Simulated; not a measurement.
What does this script print? It uses an electronic-structure code, Python API.

`c2h4site_freq.py`:
```python
# -*- coding: utf-8 -*-
"""Vibrations and zero-point energy of C2H4SiTe."""

import itertools
import warnings

import dft as az
from ase import Atoms
from ase.data import atomic_numbers, covalent_radii
from ase.thermochemistry import IdealGasThermo
import numpy as np

BASIS_SET = "def2-SVP"
XC = "r2SCAN"

warnings.simplefilter("ignore", az.DeckWarning)

atoms = Atoms(["C", "C", "Si", "Te", "H", "H", "H", "H"], positions=[
    (-0.8488, 1.2974, -0.2738),
    (-0.2684, 0.1735, -0.3598),
    (0.7995, -1.1132, 0.4669),
    (0.3301, -1.6514, -1.5851),
    (-1.4659, 1.6957, -1.1517),
    (-0.8428, 1.9485, 0.6209),
    (2.2311, -0.6173, 0.6696),
    (0.1573, -1.7904, 1.5571),
])
mol = az.Crystal.molecule_from_ase(atoms)

calculation = mol.calculation().basis(gaussian=BASIS_SET).functional(XC)
symbols = [site.symbol for site in mol.cartesian_sites]
start = np.array([site.position_ang for site in mol.cartesian_sites], dtype=float)
summary = calculation.relax(force_tolerance=0.003).run().report
end = np.array(summary["positions_ang"])

# pairs closer than 1.2 times the sum of covalent radii, before or after
radius = [covalent_radii[atomic_numbers[s]] for s in symbols]
span = lambda where, i, j: np.linalg.norm(where[i] - where[j])
bonded = [(i, j) for i, j in itertools.combinations(range(len(symbols)), 2) if min(span(start, i, j), span(end, i, j)) < 1.2 * (radius[i] + radius[j])]
print("pair        before    after (A)")
for i, j in bonded:
    print(f"{symbols[i]}{i}-{symbols[j]}{j}".ljust(10), f"{span(start, i, j):8.4f} {span(end, i, j):8.4f}")

# frequencies need a stationary point, so they are taken at the relaxed geometry
minimum = az.Crystal.molecule()
for symbol, place in zip(symbols, end):
    minimum = minimum.atom(symbol, place.tolist())
vibrating = minimum.calculation().basis(gaussian=BASIS_SET).functional(XC).phonons(temperatures=(200, 600, 100))
vib = vibrating.run().report["vibrations"]
sums = vib["harmonic_sums"]
modes = [m["omega_inv_cm"] for m in sums["modes_at_gamma"] if m["rigid_motion"] == "no"]
print("frequencies (1/cm):", " ".join(f"{w:.0f}" for w in modes))
print("imaginary modes:", sum(w < 0 for w in modes), " zero-point energy:", round(sums["zero_point_energy_ev"], 4), "eV")
# rigid rotor and ideal gas, symmetry number taken as one
gas = IdealGasThermo(vib_energies=[w / 8065.544 for w in modes if w > 0], geometry="linear" if len(modes) == 3 * len(symbols) - 5 else "nonlinear",
                     atoms=Atoms(symbols, positions=end), symmetrynumber=1, spin=0.0)
print(f"H(298 K) - E = {gas.get_enthalpy(298.15, verbose=False):.4f} eV")
print(f"S(298 K, 1 bar) = {96485.33 * gas.get_entropy(298.15, 1e5, verbose=False):.1f} J/(mol K) with symmetry number 1")
```

```console
$ python c2h4site_freq.py
pair        before    after (A)
C0-C1        1.2678   1.3336
C0-H4        1.1446   1.0953
C0-H5        1.1066   1.0978
C1-Si2       1.8653   1.8255
C1-Te3       2.2781   2.1978
Si2-Te3      2.1727   2.4794
Si2-H6       1.5286   1.4886
Si2-H7       1.4351   1.4886
frequencies (1/cm): 236 265 329 422 503 570 637 664 666 883 942 1016 1394 1679 2229 2248 3112 3213
imaginary modes: 0  zero-point energy: 1.3024 eV
H(298 K) - E = 1.4756 eV
S(298 K, 1 bar) = 322.6 J/(mol K) with symmetry number 1
```

What to keep in mind:
- The frequencies are harmonic and unscaled, in a modest basis.
- def2 sets replace the cores of elements past krypton by effective core potentials.
- The entropy takes a symmetry number of 1; a symmetric molecule's is lower by R ln(sigma).
- The whole script took 3.6 min on 1 thread of Arm Neoverse V1, with other jobs on the host, peak memory 0.28 GiB.
